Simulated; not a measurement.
**Cu2S: a single-point run**

Aim: a sound single-point run of Cu2S. The structure is shown as the input types it. The cell is built on a prototype (antifluorite) and needn't be the phase found in nature.

Program: the unnamed code. Level of theory: density functional or hybrid calculation with the settings of its input, plane waves (as first typed). These are calculated values, not measurements.

6 further runs of the same task are left out: 2 for a known fault of the program, 4 that didn't finish.

**1. The system as given**

It takes space group Fm-3m (No. 225, cubic). The conventional cell has a = 5.529 Å, b = 5.529 Å, c = 5.529 Å, α = 90.00°, β = 90.00°, γ = 90.00°. S (site symmetry m-3m) has 8 Cu at 2.39 Å as nearest neighbours. Cu (site symmetry -43m) has 4 S at 2.39 Å as nearest neighbours.

Structure file:

```cif
data_structure
_symmetry_space_group_name_H-M 'P 1'
_symmetry_Int_Tables_number 1
_cell_length_a 3.9097
_cell_length_b 3.9097
_cell_length_c 3.9097
_cell_angle_alpha 60.000
_cell_angle_beta 60.000
_cell_angle_gamma 60.000
_cell_volume 42.26
loop_
_atom_site_label
_atom_site_type_symbol
_atom_site_fract_x
_atom_site_fract_y
_atom_site_fract_z
_atom_site_occupancy
S1 S 0.00000 0.00000 0.00000 1
Cu1 Cu 0.25000 0.25000 0.25000 1
Cu2 Cu 0.75000 0.75000 0.75000 1
```

**2. Input and run**

input.yaml reads:

```yaml
crystal:
  lattice:
    - [0.0, 2.7645764526, 2.7645764526]
    - [2.7645764526, 0.0, 2.7645764526]
    - [2.7645764526, 2.7645764526, 0.0]
  atoms:
    - { symbol: S, position: [0.0, 0.0, 0.0] }
    - { symbol: Cu, position: [0.25, 0.25, 0.25] }
    - { symbol: Cu, position: [0.75, 0.75, 0.75] }
kpoints:
  mp_grid: { grid: [4, 4, 4] }
hamiltonian:
  xc: hse06
scf:
  occupations: { method: fermi_dirac, width: 0.02 }
  n_extra_bands: 4
  max_iter: 88
output:
  forces: true
  stress: true
  eigenvalues: true
basis:
  ecutwfc: 80
```

Command:

```
> dft run input.yaml --threads 4 --pin off --max-ram 3686MiB --backend cpu --events-out ev --progress --plain --runs-dir out
```

Log:

```text
Warning: basis.ecutwfc = 80 eV is below the records' recommended 420 eV, and the density's cutoff is lower with it unless basis.ecutrho_ratio is high enough to keep the records' density cutoff: compare with a run at a higher cutoff
[... 2 lines left out ...]
Warning: RAYON_NUM_THREADS=4 ignored (pool sized by the plan → 4); use --threads N
scf.n_extra_bands = 4 over 22 filled bands (N_el = 44.0): the run solves 26 bands
Engine: dft, aarch64-unknown-linux-gnu
Pseudopotentials: kind: paw
Pseudopotential: S, paw, valence charge 6, recommended cutoff 420 eV (normal), S.paw
Pseudopotential: Cu, paw, valence charge 19, recommended cutoff 420 eV (normal), Cu.paw
Functional definition: HSE06
  parameter a = 0.25
  parameter omega = 0.11/bohr
  exchange = pbe_x - a*pbe_x_sr(omega) + a*exact_x_sr(omega)
  correlation = pbe_c
Crystal: 3 atoms, lattice volume = 42.259 Å³
Basis set: ecut = 80 eV, 65 PW (Γ), exchange–correlation on 24×24×24 points (8 copies of the dense FFT grid, shifted against one another)
Bands: 26, of which v1, the nominal top of the filled ones, is band 22 counted from 1 (21 counted from 0)
Symmetry: 48 space group operations
Space group: Fm-3m (ITA 225), of the structure as read, at distance tolerance 3.5e-5 Å
k-points: 8 of 64
Non-local potential: S, projectors of the file, l = 0: 2, l = 1: 2, l = 2: 2
Non-local potential: Cu, projectors of the file, l = 0: 3, l = 1: 2, l = 2: 3, l = 3: 1
PAW form: soft (Blöchl's): semilocal exchange-correlation on the pseudo side does not see the compensation charge
PAW frozen core: S, regenerated for the run's functional, and the local potential with it (the file was generated under x = pbe(κ = 0.804, μ = 0.2195149727645171), c = pbe(β = 0.06672455060314922))
PAW frozen core: Cu, regenerated for the run's functional, and the local potential with it (the file was generated under x = pbe(κ = 0.804, μ = 0.2195149727645171), c = pbe(β = 0.06672455060314922))
PAW one-centre angular grid: S, 110 points (default); XC on 64 Gauss nodes
PAW one-centre angular grid: Cu, 590 points (default); XC on 64 Gauss nodes
Initial density: superposition of atomic densities (neutral atoms: chi_scale 0, normalization atom), corrected by the library's trained network
Initial wavefunctions: pseudopotential atomic-orbital guess
Functional: x = pbe(κ = 0.804, μ = 0.2195149727645171), c = pbe(β = 0.06672455060314922), warm-up for x = pbe(κ = 0.804, μ = 0.2195149727645171) + 0.25 (exact − pbe) at short range (hse, ω = 0.20786987370883472 Å⁻¹), c = pbe(β = 0.06672455060314922); HSE06 as pw.x's `hse` composes it (authors' and Libxc's form: `xc: wpbeh`)
SCF iter   1: F=—  HF=-13377.455887 eV  |F-HF|=—  |Δ(HF+E_count)|=         —  Δρ=2.73e0  dr2=1.86e3  ethr=1.77e-3  ⟨swp⟩=6.4  Hψ=835  notcnv=0  trunc=1
preconditioner: auto → none  [insulator: Δε(μ)=0.189 eV  Ē_g=10.038 eV  σ=0.020 eV  W_gap=0.67  n_scr=14 (ndim 8)  ℏωp=30.2 eV  f_vac=0.237  D(μ)=8.49/eV (n_scr^D=168)]
SCF iter   2: F=—  HF=-12247.532545 eV  |F-HF|=—  |Δ(HF+E_count)|=    1.13e3  Δρ=8.73e-1  dr2=1.53e2  ethr=1.77e-3  ⟨swp⟩=4.8  Hψ=769  notcnv=0  trunc=1  reapply=1
SCF iter   3: F=—  HF=-12099.619049 eV  |F-HF|=—  |Δ(HF+E_count)|=    1.48e2  Δρ=2.56e-1  dr2=2.19e1  ethr=1.77e-3  ⟨swp⟩=4.4  Hψ=667  notcnv=0  trunc=4
SCF iter   4: F=—  HF=-12082.920702 eV  |F-HF|=—  |Δ(HF+E_count)|=    1.67e1  Δρ=7.06e-2  dr2=9.35e-1  ethr=1.77e-3  ⟨swp⟩=4.0  Hψ=621  notcnv=0  trunc=5  reapply=1
iter 5 solved again at ethr=2.16e-5 eV; its pass at ethr=1.77e-3 eV (dr2=9.49e-3 eV) is discarded
SCF iter   5: F=—  HF=-12081.744625 eV  |F-HF|=—  |Δ(HF+E_count)|=    1.18e0  Δρ=4.81e-3  dr2=9.47e-3  ethr=2.16e-5  ⟨swp⟩=2.2  Hψ=795  notcnv=0
SCF iter   6: F=—  HF=-12081.739951 eV  |F-HF|=—  |Δ(HF+E_count)|=   4.67e-3  Δρ=6.91e-4  dr2=2.46e-4  ethr=2.15e-5  ⟨swp⟩=2.4  Hψ=405  notcnv=0
SCF iter   7: F=—  HF=-12081.739855 eV  |F-HF|=—  |Δ(HF+E_count)|=   9.58e-5  Δρ=2.64e-4  dr2=3.06e-5  ethr=5.59e-7  ⟨swp⟩=3.0  Hψ=402  notcnv=0
SCF iter   8: F=—  HF=-12081.739839 eV  |F-HF|=—  |Δ(HF+E_count)|=   1.61e-5  Δρ=6.93e-5  dr2=1.99e-6  ethr=6.95e-8  ⟨swp⟩=2.6  Hψ=390  notcnv=0
SCF iter   9: F=—  HF=-12081.739838 eV  |F-HF|=—  |Δ(HF+E_count)|=   1.07e-6  Δρ=2.61e-5  dr2=2.88e-7  ethr=4.53e-9  ⟨swp⟩=2.1  Hψ=384  notcnv=0
[... 1 line left out ...]
SCF 1 converged in 10 iterations: F = -12081.739838 eV  dr2 = 3.46e-11
[... 2 lines left out ...]
Functional: x = pbe(κ = 0.804, μ = 0.2195149727645171) + 0.25 (exact − pbe) at short range (hse, ω = 0.20786987370883472 Å⁻¹), c = pbe(β = 0.06672455060314922); HSE06 as pw.x's `hse` composes it (authors' and Libxc's form: `xc: wpbeh`)
Exchange kernel: α = 0.2500, screened, ω = 0.2079 Å⁻¹, Wigner–Seitz truncation, v(0) = 1023.4673 eV·Å³, q-mesh 4×4×4, nearest image of the exchange supercell L = 15.64 Å, pair-density grid 10×10×10, without the augmentation charges, whose exchange is taken in its separable form by FFT convolution over the k-point mesh (Cu's pseudopotential file needs a higher basis.ecutwfc for an estimate to size it by: one that folds nothing), smooth part of the exact exchange by density-matrix convolution
Frozen-core exchange: fock
[... 9 lines left out ...]
SCF 2 stopped early in 7 iterations: F = -12066.588603 eV  dr2 = 5.47e-6
hybrid outer 1: dexx = +5.064e-3 eV, tail = 1.06e-4 eV
Exchange kernel: α = 0.2500, screened, ω = 0.2079 Å⁻¹, Wigner–Seitz truncation, v(0) = 1023.4673 eV·Å³, q-mesh 4×4×4, nearest image of the exchange supercell L = 15.64 Å, pair-density grid 10×10×10, without the augmentation charges, whose exchange is taken in its separable form by FFT convolution over the k-point mesh (Cu's pseudopotential file needs a higher basis.ecutwfc for an estimate to size it by: one that folds nothing), smooth part of the exact exchange by density-matrix convolution
Frozen-core exchange: fock
[... 11 lines left out ...]
SCF 3 converged in 9 iterations: F = -12066.587551 eV  dr2 = 1.17e-8
hybrid outer 2: dexx = +1.770e-5 eV, tail = 1.47e-6 eV, Δε = 1.90e-2 eV (about 4.84e-3 eV left of the loop's levels)
Exchange kernel: α = 0.2500, screened, ω = 0.2079 Å⁻¹, Wigner–Seitz truncation, v(0) = 1023.4673 eV·Å³, q-mesh 4×4×4, nearest image of the exchange supercell L = 15.64 Å, pair-density grid 10×10×10, without the augmentation charges, whose exchange is taken in its separable form by FFT convolution over the k-point mesh (Cu's pseudopotential file needs a higher basis.ecutwfc for an estimate to size it by: one that folds nothing), smooth part of the exact exchange by density-matrix convolution
Frozen-core exchange: fock
[... 5 lines left out ...]
SCF 4 converged in 4 iterations: F = -12066.587556 eV  dr2 = 4.22e-10
  Residual-converged pass: ⟨swp⟩=2.1  Hψ=258  notcnv=0  max |occ|·‖R‖ = 2.2e-6 eV (tolerance 2.4e-6 eV)  dr2=4.22e-10  dr2_onsite=8.51e-12  max |Δocc| = 1.3e-12
hybrid outer 3: dexx = +1.422e-5 eV, tail = 6.36e-5 eV, Δε = 8.88e-3 eV (about 1.90e-1 eV left of the loop's levels), ΔF = 6.01e-17 eV/Å (tail 1.29e-15)
Exchange kernel: α = 0.2500, screened, ω = 0.2079 Å⁻¹, Wigner–Seitz truncation, v(0) = 1023.4673 eV·Å³, q-mesh 4×4×4, nearest image of the exchange supercell L = 15.64 Å, pair-density grid 10×10×10, without the augmentation charges, whose exchange is taken in its separable form by FFT convolution over the k-point mesh (Cu's pseudopotential file needs a higher basis.ecutwfc for an estimate to size it by: one that folds nothing), smooth part of the exact exchange by density-matrix convolution
Frozen-core exchange: fock
[... 8 lines left out ...]
SCF 5 stopped early in 7 iterations: F = -12066.587603 eV  dr2 = 9.32e-6
hybrid outer 4: dexx = +2.752e-4 eV, tail = inf eV, Δε = 3.33e-2 eV (about 7.13e-1 eV left of the loop's levels)
Exchange kernel: α = 0.2500, screened, ω = 0.2079 Å⁻¹, Wigner–Seitz truncation, v(0) = 1023.4673 eV·Å³, q-mesh 4×4×4, nearest image of the exchange supercell L = 15.64 Å, pair-density grid 10×10×10, without the augmentation charges, whose exchange is taken in its separable form by FFT convolution over the k-point mesh (Cu's pseudopotential file needs a higher basis.ecutwfc for an estimate to size it by: one that folds nothing), smooth part of the exact exchange by density-matrix convolution
Frozen-core exchange: fock
[... 10 lines left out ...]
SCF 6 converged in 9 iterations: F = -12066.587637 eV  dr2 = 3.09e-12
  Residual-converged pass: ⟨swp⟩=3.9  Hψ=427  notcnv=0  max |occ|·‖R‖ = 9.8e-9 eV (tolerance 1.0e-8 eV)  dr2=3.32e-12  dr2_onsite=1.08e-14  max |Δocc| = 1.2e-12
hybrid outer 5: dexx = +6.016e-5 eV, tail = 3.60e-5 eV, Δε = 2.34e-2 eV (about 5.01e-1 eV left of the loop's levels)
Exchange kernel: α = 0.2500, screened, ω = 0.2079 Å⁻¹, Wigner–Seitz truncation, v(0) = 1023.4673 eV·Å³, q-mesh 4×4×4, nearest image of the exchange supercell L = 15.64 Å, pair-density grid 10×10×10, without the augmentation charges, whose exchange is taken in its separable form by FFT convolution over the k-point mesh (Cu's pseudopotential file needs a higher basis.ecutwfc for an estimate to size it by: one that folds nothing), smooth part of the exact exchange by density-matrix convolution
Frozen-core exchange: fock
[... 3 lines left out ...]
SCF 7 converged in 2 iterations: F = -12066.587637 eV  dr2 = 1.91e-12
  Residual-converged pass: ⟨swp⟩=3.1  Hψ=373  notcnv=0  max |occ|·‖R‖ = 9.7e-9 eV (tolerance 1.0e-8 eV)  dr2=1.89e-12  dr2_onsite=2.13e-14  max |Δocc| = 5.0e-13
hybrid outer 6: dexx = +7.132e-12 eV, tail = 2.17e-10 eV, Δε = 1.20e-5 eV (about 2.57e-4 eV left of the loop's levels), ΔF = 1.11e-16 eV/Å (tail 2.37e-15)
Exchange kernel: α = 0.2500, screened, ω = 0.2079 Å⁻¹, Wigner–Seitz truncation, v(0) = 1023.4673 eV·Å³, q-mesh 4×4×4, nearest image of the exchange supercell L = 15.64 Å, pair-density grid 10×10×10, without the augmentation charges, whose exchange is taken in its separable form by FFT convolution over the k-point mesh (Cu's pseudopotential file needs a higher basis.ecutwfc for an estimate to size it by: one that folds nothing), smooth part of the exact exchange by density-matrix convolution
Frozen-core exchange: fock
[... 12 lines left out ...]
SCF 8 converged in 8 iterations: F = -12066.587637 eV  dr2 = 6.67e-8
hybrid outer 1: dexx = +1.926e-5 eV, tail = 1.78e-7 eV
Exchange kernel: α = 0.2500, screened, ω = 0.2079 Å⁻¹, Wigner–Seitz truncation, v(0) = 1023.4673 eV·Å³, q-mesh 4×4×4, nearest image of the exchange supercell L = 15.64 Å, pair-density grid 10×10×10, without the augmentation charges, whose exchange is taken in its separable form by FFT convolution over the k-point mesh (Cu's pseudopotential file needs a higher basis.ecutwfc for an estimate to size it by: one that folds nothing), smooth part of the exact exchange by density-matrix convolution
Frozen-core exchange: fock
[... 4 lines left out ...]
SCF 9 converged in 3 iterations: F = -12066.587637 eV  dr2 = 6.55e-9
  Residual-converged pass: ⟨swp⟩=2.1  Hψ=277  notcnv=0  max |occ|·‖R‖ = 2.3e-6 eV (tolerance 2.4e-6 eV)  dr2=6.55e-9  dr2_onsite=1.84e-10  max |Δocc| = 8.4e-12
hybrid outer 2: dexx = +1.782e-7 eV, tail = 2.14e-8 eV, Δε = 1.89e-3 eV (about 9.47e-4 eV left of the loop's levels)
exact exchange: an outer loop of this run ended on a state whose frontier levels can be filled otherwise, and a further loop was made from that state with electrons moved between them. It converged no lower than the two loops' stops tell apart, in 11 SCF iterations, so its state is not used
Exchange kernel: α = 0.2500, screened, ω = 0.2079 Å⁻¹, Wigner–Seitz truncation, v(0) = 1023.4673 eV·Å³, q-mesh 4×4×4, nearest image of the exchange supercell L = 15.64 Å, pair-density grid 10×10×10, without the augmentation charges, whose exchange is taken in its separable form by FFT convolution over the k-point mesh (Cu's pseudopotential file needs a higher basis.ecutwfc for an estimate to size it by: one that folds nothing), smooth part of the exact exchange by density-matrix convolution
Frozen-core exchange: fock
[... 22 lines left out ...]
SCF 10 stopped early in 18 iterations: F = -12066.587613 eV  dr2 = 1.03e-6
hybrid outer 1: dexx = +1.232e-3 eV, tail = 1.86e-5 eV
Exchange kernel: α = 0.2500, screened, ω = 0.2079 Å⁻¹, Wigner–Seitz truncation, v(0) = 1023.4673 eV·Å³, q-mesh 4×4×4, nearest image of the exchange supercell L = 15.64 Å, pair-density grid 10×10×10, without the augmentation charges, whose exchange is taken in its separable form by FFT convolution over the k-point mesh (Cu's pseudopotential file needs a higher basis.ecutwfc for an estimate to size it by: one that folds nothing), smooth part of the exact exchange by density-matrix convolution
Frozen-core exchange: fock
[... 6 lines left out ...]
SCF 11 converged in 5 iterations: F = -12066.587637 eV  dr2 = 1.56e-9
  Residual-converged pass: ⟨swp⟩=2.1  Hψ=272  notcnv=0  max |occ|·‖R‖ = 8.8e-7 eV (tolerance 1.1e-6 eV)  dr2=1.56e-9  dr2_onsite=5.40e-11  max |Δocc| = 1.2e-12
hybrid outer 2: dexx = +4.308e-6 eV, tail = 3.89e-8 eV, Δε = 8.42e-3 eV (about 1.62e-3 eV left of the loop's levels)
exact exchange: an outer loop of this run ended on a state whose frontier levels can be filled otherwise, and a further loop was made from that state with electrons moved between them. It converged no lower than the two loops' stops tell apart, in 23 SCF iterations, so its state is not used
at 6 of the mixer's solves, all of them in the SCFs whose states led to this one, it left a direction of its history that read negative out of its fit and stepped the other way along it
hybrid SCF converged: 6 outer / 38 inner (+10 warm-up), last move |dexx| = 7.13e-12 eV, tail = 2.17e-10 eV
Stability not checked: this state was not tested for a lower state beside it, because the functional holds exact exchange (a hybrid, or Hartree-Fock), whose exchange loop this test does not read (fock_operator; see scf.lower_state_search)
Free energy (F): -12066.587637 eV
Frozen-core exchange: fock
Harris-Foulkes:  -12066.587637 eV  (|F-HF|=1.82e-12)
Internal energy: -12066.580548 eV  (E = F + TS)
E sigma→0 (E₀):  -12066.584093 eV
Entropy (-TS):   -0.007089 eV (-2.363 meV/atom)
Fermi energy:    16.955911 eV
--- Per-component energies (eV) ---
  E_band       = -1993.515024
  E_kinetic    = 1352.132935
  E_local      = -5200.123396  (includes V_loc(G=0)·N_el)
  E_nonlocal   = 477.489182
  E_hartree    = 1358.729601
  E_xc         = -366.613541
  E_vxc        = -441.870476  (∫ρ·V_xc dr)
  E_exx        = -125.094319  (= α·E_x^exact, valence–valence)
  E_paw        = -3520.006207  (= ΣΔE_a)
  E_vpaw       = -631.977002  (= ΣTr[D̂ρ^β])
  E_aug_tail   = -16.436776  (compensation charges beyond the density's cutoff)
  E_ewald      = -6026.114145
  E_core_change = -0.543880  (= ΣΔE_core)
  E_smearing   = -0.007089  (= −TS)
  E_closure    = -0.000000  (closes the sum)
  Σ components = -12066.587637   (vs F -12066.587637, Δ=-1.82e-12)
--- Forces (eV/Å), atoms counted from 1 ---
  atom   1  S     -0.00000000     0.00000000    -0.00000000
  atom   2  Cu     0.00000000     0.00000000    -0.00000000
  atom   3  Cu     0.00000000     0.00000000    -0.00000000
  max |Σ_I F_I| component: 7.52e-17 eV/Å
--- Stress (GPa, compression-positive) ---
     -410.867021       0.000000      -0.000000
        0.000000    -410.867021       0.000000
       -0.000000       0.000000    -410.867021
  P = ⅓ Tr σ = -410.8670 GPa (-4108.670 kbar)
--- Band table (eV; the first three rows and the last of 8) ---
[... 4 lines left out ...]
```

Run time: 5.7 s. Hardware: 4 threads of an Arm CPU, shared host; peak memory 0.35 GiB.

**3. Checking the result**

The run converged and reported no error, with warnings (cutoff below recommended, filled band counts differ across k points, stress exchange threshold loose). It gives a pressure of -411 GPa, which is large.

In the input, basis.ecutwfc is 80. The cutoff lies far under what these potentials need. The potentials' recommended cutoff is 420 eV.

The test: delete basis.ecutwfc (the default then holds).

**4. Second run, to compare**

Besides the cure, the input differs in scf.max_iter.

input.yaml: that of step 2 with these lines changed.

```diff
@@ -16,3 +16,2 @@
   n_extra_bands: 4
-  max_iter: 88
 output:
@@ -21,3 +20 @@
   eigenvalues: true
-basis:
-  ecutwfc: 80
```

Command:

```
> dft run input.yaml --threads 4 --pin off --max-ram 3686MiB --backend cpu --events-out ev --progress --plain --runs-dir out
```

From the output:

```text
[...]
Basis set: ecut = 420 eV, 869 PW (Γ), exchange–correlation on 54×54×54 points (8 copies of the dense FFT grid, shifted against one another)
[...]
k-points: 8 of 64
[...]
SCF iter   1: F=—  HF=-14152.424883 eV  |F-HF|=—  |Δ(HF+E_count)|=         —  Δρ=1.98e-3  dr2=8.69e-4  ethr=1.77e-3  ⟨swp⟩=6.8  Hψ=916  notcnv=0
preconditioner: auto → none  [insulator: Δε(μ)=0.474 eV  Ē_g=8.336 eV  σ=0.020 eV  W_gap=0.67  n_scr=14 (ndim 8)  ℏωp=30.2 eV  f_vac=0.047  D(μ)=1.04/eV (n_scr^D=8)]
SCF iter   2: F=—  HF=-14152.425365 eV  |F-HF|=—  |Δ(HF+E_count)|=   4.83e-4  Δρ=1.59e-3  dr2=6.89e-4  ethr=1.98e-6  ⟨swp⟩=4.4  Hψ=692  notcnv=0  defer=3
[...]
SCF iter   6: F=—  HF=-14151.501775 eV  |F-HF|=—  |Δ(HF+E_count)|=   3.93e-7  Δρ=1.46e-5  dr2=6.29e-8  ethr=2.43e-12 (applied; sched 1.00e-12)  ⟨swp⟩=5.5  Hψ=814  notcnv=0
SCF iter   7: F=-14151.501775 eV  HF=-14151.501775 eV  |F-HF|=4.18e-11  |Δ(HF+E_count)|=   1.77e-8  Δρ=5.96e-7  dr2=1.38e-9  ethr=2.20e-12 (applied; sched 1.00e-12)  ⟨swp⟩=5.0  Hψ=718  notcnv=0
[...]
Free energy (F): -14151.501774 eV
[...]
E sigma→0 (E₀):  -14151.501773 eV
[...]
Fermi energy:    12.649214 eV
[...]
  P = ⅓ Tr σ = 3.3995 GPa (33.995 kbar)
[...]
```

Run time: 6.6 s. Hardware: 4 threads of an Arm CPU, shared host; peak memory 0.67 GiB.

```
       run     ending    energy change  pressure (GPa)  gap (eV)  force (eV/Å)  cycles   time
 first try  converged  +694.97 eV/atom          -410.9      0.00          0.00      82  5.7 s
second try  converged                0             3.4      0.39          0.00      25  6.6 s
```

**5. Summary of results**

```
                           quantity                     value
                          first try  converged, 82 SCF cycles
                 fault in the input        cutoff far too low
                         second try  converged, 25 SCF cycles
energy (zero set by the potentials)            -14151.5018 eV
                           pressure                  3.40 GPa
                    gap on the mesh                   0.39 eV
                      largest force                0.000 eV/Å
```

What this shows: Both runs converge, but the first lies +694.97 eV/atom from the second; on mending, the pressure goes from -410.9 to 3.4 GPa, a gap of 0.39 eV opens on the mesh. The second, on usual settings, is the one to trust of the two, though its own convergence isn't tested here.
